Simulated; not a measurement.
**Monolayer Ti2CS2 (M2XT2-hcp type, a generated structure): relaxation and tunnelling images**

The task: relax monolayer Ti2CS2 (M2XT2-hcp type, a generated structure) and compute the vacuum tail of its states by energy, as an STM tip samples it.

Computed with an electronic-structure code (DFT PBE+D3(BJ), scalar-relativistic, plane waves, PAW, unless a step's input says otherwise).

### 1 The structure to begin with

It takes space group P-3m1 (No. 164, trigonal). The conventional cell has a = 3.124 Å, b = 3.124 Å, c = 24.045 Å, α = 90.00°, β = 90.00°, γ = 120.00°. Ti (site symmetry 3m) has 3 C at 2.20 Å and 3 S at 2.52 Å as nearest neighbours. Around C (site symmetry -3m) lie 6 Ti at 2.20 Å. S (site symmetry 3m) is surrounded by 3 Ti at 2.52 Å.

Structure file:

```cif
data_structure
_symmetry_space_group_name_H-M 'P 1'
_symmetry_Int_Tables_number 1
_cell_length_a 3.1240
_cell_length_b 3.1240
_cell_length_c 24.0450
_cell_angle_alpha 90.000
_cell_angle_beta 90.000
_cell_angle_gamma 120.000
_cell_volume 203.22
loop_
_atom_site_label
_atom_site_type_symbol
_atom_site_fract_x
_atom_site_fract_y
_atom_site_fract_z
_atom_site_occupancy
Ti1 Ti 0.33333 0.66667 0.55239 1
Ti2 Ti 0.66667 0.33333 0.44761 1
C1 C 0.00000 0.00000 0.50000 1
S1 S 0.00000 0.00000 0.62570 1
S2 S 0.00000 0.00000 0.37430 1
```

Free-standing sheet.

### 2 Relaxing the sheet and its cell in the plane

Contents of input.yaml:

```yaml
crystal:
  lattice:
    - [3.124, 0.0, 0.0]
    - [-1.562, 2.70546336, 0.0]
    - [0.0, 0.0, 24.0449646963]
  atoms:
    - { symbol: Ti, position: [0.33333333, 0.66666667, 0.5523898498], spin: 1.0 }
    - { symbol: Ti, position: [0.66666667, 0.33333333, 0.4476101502], spin: 1.0 }
    - { symbol: C, position: [0.0, 0.0, 0.5] }
    - { symbol: S, position: [0.0, 0.0, 0.6257012595] }
    - { symbol: S, position: [0.0, 0.0, 0.3742987405] }
basis:
  ecutwfc: 420.0
  fft_grid_basis: typed
kpoints:
  mp_grid: { grid: [12, 12, 1] }
hamiltonian:
  xc: pbe
  dispersion: d3bj
  pseudopotentials: { kind: paw }
scf:
  occupations: { method: gaussian, width: 0.05 }
output:
  forces: true
  eigenvalues: true
  populations: true
  stress: true
efield:
  axis: 3
  dipole_correction: true
  ramp_width: 0.04
magnetization:
  spin_polarized: true
relax:
  adjacent_minimum: "off"
  f_tol: 0.02
  max_steps: 60
  cell: { fix: [c, alpha, beta], stress_tol: 0.05 }
```

Command:

```sh
$ dft run input.yaml --threads 1 --pin off --max-ram 2211MiB --backend cpu --events-out ev --progress --plain --runs-dir out
```

Standard output:

```text
Warning: RAYON_NUM_THREADS=1 ignored (pool sized by the plan → 1); use --threads N
Engine: dft, aarch64-unknown-linux-gnu
Pseudopotentials: kind: paw
Pseudopotential: Ti, paw, valence charge 12, recommended cutoff 420 eV (normal), Ti.paw
Pseudopotential: C, paw, valence charge 4, recommended cutoff 420 eV (normal), C.paw
Pseudopotential: S, paw, valence charge 6, recommended cutoff 420 eV (normal), S.paw
Functional definition: PBE
  parameter kappa = 0.804
  parameter beta = 0.06672455060314922
  exchange = pbe_x(kappa = kappa, mu = beta*pi^2/3)
  correlation = pbe_c(beta = beta)
Crystal: 5 atoms, lattice volume = 203.225 Å³
Basis set: ecut = 420 eV, 3957 PW (Γ), exchange–correlation on 48×48×324 points (8 copies of the dense FFT grid, shifted against one another)
Bands: 26, of which v1, the nominal top of the filled ones, is band 20 counted from 1 (19 counted from 0)
Symmetry: 6 space group operations
k-points: 19 of 144 (time reversal used)
Non-local potential: Ti, projectors of the file, l = 0: 3, l = 1: 2, l = 2: 3, l = 3: 1
Non-local potential: C, projectors of the file, l = 0: 2, l = 1: 2, l = 2: 1
Non-local potential: S, projectors of the file, l = 0: 2, l = 1: 2, l = 2: 2
PAW form: soft (Blöchl's): semilocal exchange-correlation on the pseudo side does not see the compensation charge
PAW one-centre angular grid: Ti, 590 points (default); XC on 64 Gauss nodes
PAW one-centre angular grid: C, 110 points (default); XC on 64 Gauss nodes
PAW one-centre angular grid: S, 110 points (default); XC on 64 Gauss nodes
Initial density: superposition of atomic densities (neutral atoms: chi_scale 0, normalization atom)
Starting moments: Σ|m| = 2 μB on 2 of 5 sites
Initial wavefunctions: pseudopotential atomic-orbital guess
Functional: x = pbe(κ = 0.804, μ = 0.2195149727645171), c = pbe(β = 0.06672455060314922)
SCF iter   1: F=—  HF=-7064.104706 eV  |F-HF|=—  |Δ(HF+E_count)|=         —  Δρ=4.04e-2 (↑4.04e-2 ↓3.06e-2)  dr2=1.99e1  dr2_m=3.20e-1  M=1.220 μB ∫|m|=1.308 μB  β_m=0.77  ethr=3.10e-3  p=0.000 e·Å  D=1.39e-13 V/Å  ΔV_dip=-0.00 eV  dr2_dipole=3.66e-7  V_vac-E_F(+/−)=8.22/8.22 eV  ⟨swp⟩=7.5  Hψ=5240  notcnv=0
Mixer restart at iter 1: flushing history
efield: sawtooth ramp at fractional position 0.9800 (placed from the atoms, in the widest stretch of the axis that holds none; the zero of the levels goes with the place), width 0.0400; the density the first Hamiltonian is built on has a dipole p = 0.000 e·Å; the dipole correction subtracts the counter field D = 1.39e-13 V/Å, which shifts the + side's vacuum level by -0.00 eV against the − side's; the planar-averaged density in the ramp window peaks in size at 8.3e-7 e/Å³
preconditioner: auto → LDOS  [metal: Δε(μ)=0.014 eV  Ē_g=7.714 eV  σ=0.050 eV  W_gap=0.15  n_scr=14 (ndim 8)  ℏωp=12.8 eV  f_vac=0.598  D(μ)=3.34/eV (n_scr^D=12)]
spin=Collinear: LDOS preconditioning applied to the charge; magnetization (m = ρ↑ − ρ↓) channel mixes plain (no charge-response kernel on spin).
SCF iter   2: F=—  HF=-7060.473320 eV  |F-HF|=—  |Δ(HF+E_count)|=    3.63e0  Δρ=1.61e-2 (↑1.61e-2 ↓1.24e-2)  dr2=2.92e0  dr2_m=3.99e-2  M=0.976 μB ∫|m|=1.109 μB  β_m=1.00  ethr=3.10e-3  p=-0.000 e·Å  D=-1.86e-4 V/Å  ΔV_dip=0.00 eV  dr2_dipole=1.18e-5  V_vac-E_F(+/−)=7.17/7.16 eV  ⟨swp⟩=4.1  Hψ=2695  notcnv=0  defer=59  κ⁻¹=1.0e0(r=1)
SCF iter   3: F=—  HF=-7059.845879 eV  |F-HF|=—  |Δ(HF+E_count)|=   6.27e-1  Δρ=6.11e-3 (↑6.11e-3 ↓5.58e-3)  dr2=2.83e-1  dr2_m=4.97e-3  M=0.635 μB ∫|m|=0.788 μB  β_m=0.96  ethr=3.10e-3  p=-0.000 e·Å  D=-1.68e-4 V/Å  ΔV_dip=0.00 eV  dr2_dipole=1.06e-5  V_vac-E_F(+/−)=6.51/6.50 eV  ⟨swp⟩=2.1  Hψ=1723  notcnv=0  defer=59  κ⁻¹=4.2e-3(r=2)
SCF iter   4: F=—  HF=-7060.144368 eV  |F-HF|=—  |Δ(HF+E_count)|=         —  Δρ=6.92e-3 (↑6.92e-3 ↓3.31e-3)  dr2=1.71e-1  dr2_m=2.88e-2  M=0.096 μB ∫|m|=0.209 μB  β_m=0.33  ethr=7.08e-4  p=-0.000 e·Å  D=-4.36e-5 V/Å  ΔV_dip=0.00 eV  dr2_dipole=1.34e-6  V_vac-E_F(+/−)=6.42/6.42 eV  ⟨swp⟩=2.1  Hψ=1426  notcnv=0  defer=59  κ⁻¹=4.2e-3(r=2)
SCF iter   5: F=—  HF=-7060.101023 eV  |F-HF|=—  |Δ(HF+E_count)|=   4.33e-2  Δρ=4.58e-3 (↑4.58e-3 ↓2.21e-3)  dr2=7.86e-2  dr2_m=1.34e-2  M=0.064 μB ∫|m|=0.162 μB  β_m=0.30  ethr=4.26e-4  p=-0.000 e·Å  D=-1.86e-5 V/Å  ΔV_dip=0.00 eV  dr2_dipole=4.27e-7  V_vac-E_F(+/−)=6.35/6.35 eV  ⟨swp⟩=1.8  Hψ=1133  notcnv=0  defer=59  κ⁻¹=1.5e-3(r=3)
SCF iter   6: F=—  HF=-7060.079756 eV  |F-HF|=—  |Δ(HF+E_count)|=   2.13e-2  Δρ=1.35e-3 (↑5.07e-4 ↓1.35e-3)  dr2=1.01e-2  dr2_m=7.85e-4  M=0.005 μB ∫|m|=0.057 μB  β_m=0.30  ethr=1.96e-4  p=0.000 e·Å  D=8.60e-6 V/Å  ΔV_dip=-0.00 eV  dr2_dipole=1.89e-8  V_vac-E_F(+/−)=6.25/6.25 eV  ⟨swp⟩=2.3  Hψ=1537  notcnv=0  defer=59  κ⁻¹=3.5e-5(r=4)
SCF iter   7: F=—  HF=-7060.078486 eV  |F-HF|=—  |Δ(HF+E_count)|=   1.27e-3  Δρ=8.06e-4 (↑4.32e-4 ↓8.06e-4)  dr2=1.95e-3  dr2_m=4.63e-4  M=0.019 μB ∫|m|=0.057 μB  β_m=0.60  ethr=2.53e-5  p=0.000 e·Å  D=2.08e-6 V/Å  ΔV_dip=-0.00 eV  dr2_dipole=4.25e-9  V_vac-E_F(+/−)=6.28/6.28 eV  ⟨swp⟩=2.0  Hψ=1331  notcnv=0  defer=59  κ⁻¹=7.8e-6(r=5)
SCF iter   8: F=—  HF=-7060.078861 eV  |F-HF|=—  |Δ(HF+E_count)|=   3.75e-4  Δρ=2.13e-4 (↑1.23e-4 ↓2.13e-4)  dr2=9.74e-5  dr2_m=3.48e-5  M=0.022 μB ∫|m|=0.031 μB  β_m=0.95  ethr=4.87e-6  p=0.000 e·Å  D=6.63e-7 V/Å  ΔV_dip=-0.00 eV  dr2_dipole=5.36e-9  V_vac-E_F(+/−)=6.28/6.28 eV  ⟨swp⟩=2.7  Hψ=1790  notcnv=0  defer=59  κ⁻¹=1.6e-6(r=6)
SCF iter   9: F=—  HF=-7060.078914 eV  |F-HF|=—  |Δ(HF+E_count)|=   5.26e-5  Δρ=1.45e-4 (↑8.17e-5 ↓1.45e-4)  dr2=4.07e-5  dr2_m=1.58e-5  M=0.018 μB ∫|m|=0.022 μB  β_m=1.00  ethr=2.44e-7  p=0.000 e·Å  D=1.70e-6 V/Å  ΔV_dip=-0.00 eV  dr2_dipole=3.64e-9  V_vac-E_F(+/−)=6.28/6.28 eV  ⟨swp⟩=2.1  Hψ=1570  notcnv=0  defer=59  κ⁻¹=7.0e-7(r=7)
SCF iter  10: F=—  HF=-7060.078954 eV  |F-HF|=—  |Δ(HF+E_count)|=   4.08e-5  Δρ=1.18e-4 (↑6.73e-5 ↓1.18e-4)  dr2=3.02e-5  dr2_m=1.17e-5  M=0.011 μB ∫|m|=0.013 μB  β_m=0.93  ethr=1.02e-7  p=0.000 e·Å  D=1.10e-6 V/Å  ΔV_dip=-0.00 eV  dr2_dipole=1.43e-9  V_vac-E_F(+/−)=6.28/6.28 eV  ⟨swp⟩=2.0  Hψ=1369  notcnv=0  defer=59  κ⁻¹=1.0e-7(r=8)
SCF iter  11: F=—  HF=-7060.078973 eV  |F-HF|=—  |Δ(HF+E_count)|=   1.85e-5  Δρ=6.40e-5 (↑2.84e-5 ↓6.40e-5)  dr2=1.63e-5  dr2_m=2.15e-6  M=0.002 μB ∫|m|=0.003 μB  β_m=0.76  ethr=7.54e-8  p=0.000 e·Å  D=1.22e-7 V/Å  ΔV_dip=-0.00 eV  dr2_dipole=1.98e-10  V_vac-E_F(+/−)=6.28/6.28 eV  ⟨swp⟩=2.0  Hψ=1365  notcnv=0  defer=59  κ⁻¹=1.1e-7(r=8)
SCF iter  12: F=—  HF=-7060.078972 eV  |F-HF|=—  |Δ(HF+E_count)|=   1.21e-6  Δρ=9.96e-6 (↑9.04e-6 ↓9.96e-6)  dr2=1.64e-7  dr2_m=1.23e-7  M=-0.003 μB ∫|m|=0.003 μB  β_m=1.00  ethr=4.09e-8  p=-0.000 e·Å  D=-5.65e-8 V/Å  ΔV_dip=0.00 eV  dr2_dipole=1.83e-12  V_vac-E_F(+/−)=6.28/6.28 eV  ⟨swp⟩=2.3  Hψ=1449  notcnv=0  defer=59  κ⁻¹=9.4e-7(r=8)
SCF iter  13: F=—  HF=-7060.078970 eV  |F-HF|=—  |Δ(HF+E_count)|=   1.48e-6  Δρ=1.36e-5 (↑7.98e-6 ↓1.36e-5)  dr2=4.09e-7  dr2_m=1.58e-7  M=-0.004 μB ∫|m|=0.004 μB  β_m=1.00  ethr=4.10e-10  p=0.000 e·Å  D=4.16e-8 V/Å  ΔV_dip=-0.00 eV  dr2_dipole=3.16e-12  V_vac-E_F(+/−)=6.28/6.28 eV  ⟨swp⟩=2.9  Hψ=2148  notcnv=0  defer=59  κ⁻¹=6.8e-7(r=8)
SCF iter  14: F=—  HF=-7060.078971 eV  |F-HF|=—  |Δ(HF+E_count)|=   5.90e-7  Δρ=4.34e-6 (↑4.02e-6 ↓4.34e-6)  dr2=2.04e-8  dr2_m=2.43e-8  M=-0.002 μB ∫|m|=0.002 μB  β_m=1.00  ethr=4.10e-10  p=0.000 e·Å  D=4.35e-8 V/Å  ΔV_dip=-0.00 eV  dr2_dipole=7.41e-12  V_vac-E_F(+/−)=6.28/6.28 eV  ⟨swp⟩=2.6  Hψ=1892  notcnv=0  defer=59  κ⁻¹=3.5e-7(r=8)
SCF iter  15: F=—  HF=-7060.078971 eV  |F-HF|=—  |Δ(HF+E_count)|=   1.79e-7  Δρ=2.80e-6 (↑2.51e-6 ↓2.80e-6)  dr2=1.26e-8  dr2_m=9.16e-9  M=-0.000 μB ∫|m|=0.000 μB  β_m=1.00  ethr=5.09e-11  p=0.000 e·Å  D=3.75e-8 V/Å  ΔV_dip=-0.00 eV  dr2_dipole=2.37e-12  V_vac-E_F(+/−)=6.28/6.28 eV  ⟨swp⟩=3.0  Hψ=2006  notcnv=0  defer=59  κ⁻¹=1.2e-6(r=8)
SCF iter  16: F=—  HF=-7060.078971 eV  |F-HF|=—  |Δ(HF+E_count)|=   2.93e-8  Δρ=1.65e-6 (↑1.32e-6 ↓1.65e-6)  dr2=1.41e-9  dr2_m=3.58e-9  M=0.001 μB ∫|m|=0.001 μB  β_m=1.00  ethr=3.14e-11  p=-0.000 e·Å  D=-1.77e-9 V/Å  ΔV_dip=0.00 eV  dr2_dipole=9.96e-14  V_vac-E_F(+/−)=6.28/6.28 eV  ⟨swp⟩=3.1  Hψ=2114  notcnv=0  defer=59  κ⁻¹=8.2e-6(r=8)
SCF iter  17: F=—  HF=-7060.078971 eV  |F-HF|=—  |Δ(HF+E_count)|=   1.05e-8  Δρ=1.30e-6 (↑1.14e-6 ↓1.30e-6)  dr2=3.98e-10  dr2_m=2.65e-9  M=0.001 μB ∫|m|=0.001 μB  β_m=1.00  ethr=3.53e-12  p=-0.000 e·Å  D=-7.93e-9 V/Å  ΔV_dip=0.00 eV  dr2_dipole=7.50e-14  V_vac-E_F(+/−)=6.28/6.28 eV  ⟨swp⟩=3.1  Hψ=2172  notcnv=0  defer=59  κ⁻¹=1.7e-5(r=8)
SCF iter  18: F=—  HF=-7060.078971 eV  |F-HF|=—  |Δ(HF+E_count)|=   2.10e-8  Δρ=4.51e-7 (↑4.51e-7 ↓4.26e-7)  dr2=1.41e-10  dr2_m=3.11e-10  M=0.000 μB ∫|m|=0.000 μB  β_m=1.00  ethr=1.00e-12  p=-0.000 e·Å  D=-1.02e-8 V/Å  ΔV_dip=0.00 eV  dr2_dipole=4.48e-14  V_vac-E_F(+/−)=6.28/6.28 eV  ⟨swp⟩=3.7  Hψ=2298  notcnv=0  defer=59  κ⁻¹=1.2e-6(r=8)
SCF iter  19: F=—  HF=-7060.078971 eV  |F-HF|=—  |Δ(HF+E_count)|=   4.40e-9  Δρ=4.77e-7 (↑4.61e-7 ↓4.77e-7)  dr2=3.93e-11  dr2_m=4.01e-10  M=0.000 μB ∫|m|=0.000 μB  β_m=1.00  ethr=1.00e-12  p=-0.000 e·Å  D=-5.48e-9 V/Å  ΔV_dip=0.00 eV  dr2_dipole=2.33e-14  V_vac-E_F(+/−)=6.28/6.28 eV  ⟨swp⟩=8.8  Hψ=4579  notcnv=0  κ⁻¹=1.3e-6(r=8)
SCF iter  20: F=-7060.078971 eV  HF=-7060.078971 eV  |F-HF|=4.19e-10  |Δ(HF+E_count)|=   1.17e-9  Δρ=1.52e-7 (↑1.52e-7 ↓1.47e-7)  dr2=3.78e-12  dr2_m=3.98e-11  M=0.000 μB ∫|m|=0.000 μB  ethr=1.00e-12  p=-0.000 e·Å  D=-1.81e-9 V/Å  ΔV_dip=0.00 eV  dr2_dipole=1.18e-15  V_vac-E_F(+/−)=6.28/6.28 eV  ⟨swp⟩=2.4  Hψ=1912  notcnv=0
WARN: the starting moments were not kept: the SCF closed with an absolute magnetisation of 2.2e-5 μB, where they sum to 2 μB in size (2 sites). That is at most 0.1 of that sum. Measured as dr2_m measures the in/out step, that magnetisation stands 5.4e-11 eV from none, at or under the dr2_threshold of 1.0e-7 eV: it is no larger than a step whose dr2_m would equal this threshold. The system may hold no moment; this SCF shows only that its start led to no more than that. To try another start: raise the starting moments (crystal.atoms[].spin, magnetization.per_species, magnetization.initial_magnetization, or on a non-collinear deck that types none of these the spinor_matrix: blocks that start its atoms; where the total moment is fixed, keep their sum and leave initial_magnetization as it is; typed ones take the place of any that the run laid by itself, positive ones on a crystal's lanthanoids without a Hubbard term where scf.initial_density.shell_occupations: [] is typed) or, if the notice of its spin-set hold's release reads "site moments contracting" or "site moments show no strong build", lengthen the hold (scf.mixing.spin_hold: { on: { confirm: 4 } }). Each may lead to a state that holds a moment. A second SCF, from the converged charge density, with the starting moments and any scf.initial_density.shell_occupations laid on it anew, would have followed, and was not run: the deck does not ask for one (magnetization.retry_lost_moments is false, the default). To let it run, set magnetization.retry_lost_moments: true and run the deck again, where that key's refused combinations let it; where memory then withholds it, that run's warning says so.
SCF 1 converged in 20 iterations: F = -7060.078971 eV  dr2 = 3.78e-12
relax step   1: F+E_penalty+E_count = -7060.07897089 eV  Δ(F+E_penalty+E_count) = +0.000e0 eV  max|allowed force component| = 1.342e0 eV/Å  Δτ_max = 0.0000 Å  P = -3.088 GPa  Ω = 203.225 Å³  fix = [c, alpha, beta]  reactions: c -5.821 GPa  (20 SCF iters, dr2 threshold 1.00e-7 eV, accepted)
[... 24 lines left out ...]
relax step   2: F+E_penalty+E_count = -7060.29458644 eV  Δ(F+E_penalty+E_count) = -2.156e-1 eV  max|allowed force component| = 5.511e-1 eV/Å  Δτ_max = 0.1998 Å  P = +0.082 GPa  Ω = 205.366 Å³  energy of the carried Pulay correction = -3.754e-4 eV  fix = [c, alpha, beta]  reactions: c +0.824 GPa  (12 SCF iters, dr2 threshold 5.00e-7 eV, accepted)
[... 18 lines left out ...]
relax step   3: F+E_penalty+E_count = -7060.31490251 eV  Δ(F+E_penalty+E_count) = -2.032e-2 eV  max|allowed force component| = 9.050e-2 eV/Å  Δτ_max = 0.0305 Å  P = +0.223 GPa  Ω = 202.534 Å³  energy of the carried Pulay correction = +1.220e-4 eV  fix = [c, alpha, beta]  reactions: c +0.231 GPa  (12 SCF iters, dr2 threshold 5.00e-7 eV, accepted)
[... 16 lines left out ...]
relax step   4: F+E_penalty+E_count = -7060.31569880 eV  Δ(F+E_penalty+E_count) = -7.963e-4 eV  max|allowed force component| = 3.898e-2 eV/Å  Δτ_max = 0.0047 Å  P = +0.045 GPa  Ω = 202.876 Å³  energy of the carried Pulay correction = +6.161e-5 eV  fix = [c, alpha, beta]  reactions: c -0.017 GPa  (10 SCF iters, dr2 threshold 5.00e-7 eV, accepted)
[... 17 lines left out ...]
relax step   5: F+E_penalty+E_count = -7060.31582185 eV  Δ(F+E_penalty+E_count) = -1.230e-4 eV  max|allowed force component| = 2.574e-3 eV/Å  Δτ_max = 0.0022 Å  P = +0.001 GPa  Ω = 203.253 Å³  energy of the carried Pulay correction = -4.991e-6 eV  fix = [c, alpha, beta]  reactions: c -0.010 GPa  (11 SCF iters, dr2 threshold 9.50e-8 eV, accepted)
[... 14 lines left out ...]
relax step   6: F+E_penalty+E_count = -7060.31582329 eV  Δ(F+E_penalty+E_count) = -1.440e-6 eV  max|allowed force component| = 2.568e-3 eV/Å  Δτ_max = 0.0000 Å  P = +0.001 GPa  Ω = 203.253 Å³  fix = [c, alpha, beta]  reactions: c -0.010 GPa  stress off target by 6.52e-3 GPa on what of the cell is left free  SCF on the basis re-selected at this cell (its energy is not comparable with the rows above)  (7 SCF iters)
basis re-selected at this cell: Δ(F+E_penalty+E_count) = -1.440e-6 eV, ΔP = +0.001 GPa vs the last step (what re-selecting the basis moved, of the pressure what is left beyond the Pulay correction that the steps carried, after the strain that the cell walked since its last selection, with what the two solves' SCF thresholds leave and, on support functions, any second-order correction that the steps lacked; it is no measure of the basis error at this ecutwfc). This SCF's stress stands 6.52e-3 GPa from its target on what of the cell is left free (relax.cell.stress_tol is 5.00e-2 GPa) and its largest allowed force component is 2.57e-3 eV/Å (relax.f_tol is 2.00e-2 eV/Å): within both
SCF converged after 7 iterations
Stability not checked: this state was not tested for a lower state beside it, because the mixer in use, unlike msr1, does not test its closes by its own steps (another_mixer; see scf.mixing.algorithm and scf.lower_state_search)
Magnetization: -0.0000 μB (20.0000 up, 20.0000 down)
Absolute magnetization: 0.0000 μB (∫|ρ↑−ρ↓|, with the PAW one-centre terms)
Spin contamination: 0.0000 ħ² per cell (⟨S²⟩ above its minimum at these occupations)
Per-site moments (μB) at R_I (Å): [(-3.938594543438927e-7, 0.8999086070350797), (-3.964055620609781e-7, 0.8999083876721858), (5.482686126870908e-7, 0.8999083876721858), (2.666674914562727e-7, 1.0016889858855085), (2.698643367954094e-7, 1.0016889505661344)]
Free energy (F): -7060.315823 eV
Harris-Foulkes:  -7060.315823 eV  (|F-HF|=2.91e-11)
Internal energy: -7060.313901 eV  (E = F + TS)
E sigma→0 (E₀):  -7060.314862 eV
Entropy (-TS):   -0.001923 eV (-0.385 meV/atom)
Fermi energy:    -0.568649 eV
Dipole field:    D = -0.000000 V/Å  (p = -0.000000 e·Å, saw-weighted, corrected)
Work function:   Φ+ = 6.5267 eV   Φ− = 6.5267 eV
Levels:          The Fermi level and band energies are counted from a zero that moves with the ramp; work functions are not
--- Per-component energies (eV) ---
  E_band       = -747.634616
  E_kinetic    = 850.248296
  E_local      = -38343.730730  (includes V_loc(G=0)·N_el)
  E_nonlocal   = 96.350457
  E_hartree    = 18743.512209
  E_xc         = -440.118897
  E_vxc        = -482.272365  (∫ρ·V_xc dr)
  E_paw        = -3392.977031  (= ΣΔE_a)
  E_vpaw       = -355.255418  (= ΣTr[D̂ρ^β])
  E_aug_tail   = 0.000265  (compensation charges beyond the density's cutoff)
  E_efield     = 0.000000  (sawtooth field / dipole correction)
  E_vefield    = 0.000000  (∫n·V_field dr)
  E_ewald      = 15428.157048
  E_disp       = -1.755518  (pairwise vdW)
  E_smearing   = -0.001923  (= −TS)
  E_closure    = -0.000000  (closes the sum)
  Σ components = -7060.315823   (vs F -7060.315823, Δ=0.00e0)
--- Forces (eV/Å), atoms counted from 1 ---
  atom   1  Ti     0.00000000    -0.00000000    -0.00256817
  atom   2  Ti     0.00000000     0.00000000     0.00256519
  atom   3  C      0.00000000     0.00000000     0.00000832
  atom   4  S     -0.00000000    -0.00000000     0.00009531
  atom   5  S      0.00000000     0.00000000    -0.00010041
  max |Σ_I F_I| component: 2.48e-7 eV/Å
--- Stress (GPa, compression-positive) ---
        0.006524       0.000000       0.000000
        0.000000       0.006524      -0.000000
        0.000000      -0.000000      -0.009810
  P = ⅓ Tr σ = 0.0011 GPa (0.011 kbar)
--- Band table (eV; the first three rows and the last of 38) ---
  k-point 0 ↑: bands = ["-56.9957", "-56.9571", "-33.3371", "-33.1590", "-33.1590", "-33.1310", "-33.1310", "-33.0862", "-13.7583", "-13.4858", "-10.9764", "-5.6901", "-3.2206", "-2.4289", "-2.4289", "-1.1790", "-0.9718", "-0.9718", "-0.2160", "-0.2160", "0.5541", "1.1843", "1.1843", "2.7430", "2.7430", "3.2215"]
[... 3 lines left out ...]
--- Relaxed structure (5 steps of the walk, 5 accepted, 1 SCFs on fresh bases) ---
  F+E_penalty+E_count = -7060.31582329 eV   max|allowed force component| = 2.568e-3 eV/Å   (the final SCF, on the basis selected at the relaxed cell)
  cell:  # Å, volume = 203.2532 Å³
    - [3.124217626354586, 0.0, 1.8920209476497123e-127]
    - [-1.562108813177293, 2.705651831374191, 1.0033804293292023e-128]
    - [1.4562604642400165e-126, 9.29948396671391e-127, 24.0449646963]
  atoms:
    - { symbol: Ti, position: [0.33333333333333337, 0.6666666666666667, 0.5510337204491931] }
    - { symbol: Ti, position: [0.6666666666666665, 0.33333333333333337, 0.4489662852872298] }
    - { symbol: C, position: [-2.4272010753902735e-31, -4.855881738446278e-31, 0.4999999832084554] }
    - { symbol: S, position: [6.079157553123737e-32, 1.2168179024019016e-31, 0.6186489136285291] }
    - { symbol: S, position: [6.028861418704881e-32, 1.209224654961016e-31, 0.38135109742659284] }
--- Löwdin populations: 5 sites ---
  site symbol       q [e]    m [muB]
     0     Ti     11.2599    -0.0000
     1     Ti     11.2599    -0.0000
     2      C      4.8590     0.0000
     3      S      6.1858     0.0000
     4      S      6.1858     0.0000
  spilling = 0.006243 (of n_electrons = 40.000000)
```

Run time: 3.5 min. Hardware: 1 thread of Arm Neoverse V1, shared host; peak memory 0.52 GiB.

The steps of the relaxation:

```csv
step,energy from step 1 (eV/cell),largest force component (eV/Å)
1,0.0000,1.3423
2,-0.2156,0.5511
3,-0.2359,0.0905
4,-0.2367,0.0390
5,-0.2369,0.0026
6,-0.2369,0.0026
```

Step 1 is the start. Step 6 repeats the geometry before it on a plane-wave basis chosen anew for that cell, so its energy need not be comparable with the rows above.

|  | before | after | change |
| --- | --- | --- | --- |
| a (Å) | 3.124 | 3.124 | +0.0 % |
| b (Å) | 3.124 | 3.124 | +0.0 % |
| γ (°) | 120.00 | 120.00 | -0.0 % |
| thickness between outer atoms (Å) | 6.045 | 5.706 | -5.6 % |

A dipole layer in the vacuum cancels the field that periodic copies would set up if the slab's two faces differ.

Read from this run: work function 6.53 eV.

### 3 The cell for the images

Clean surface before relaxation. Layers, bottom to top:

```
plane  atoms per cell  height over the lowest (Å)
    1               S                        0.00
    2              Ti                        1.63
    3               C                        2.85
    4              Ti                        4.08
    5               S                        5.71
```

(Continued in part 2 of 3.)
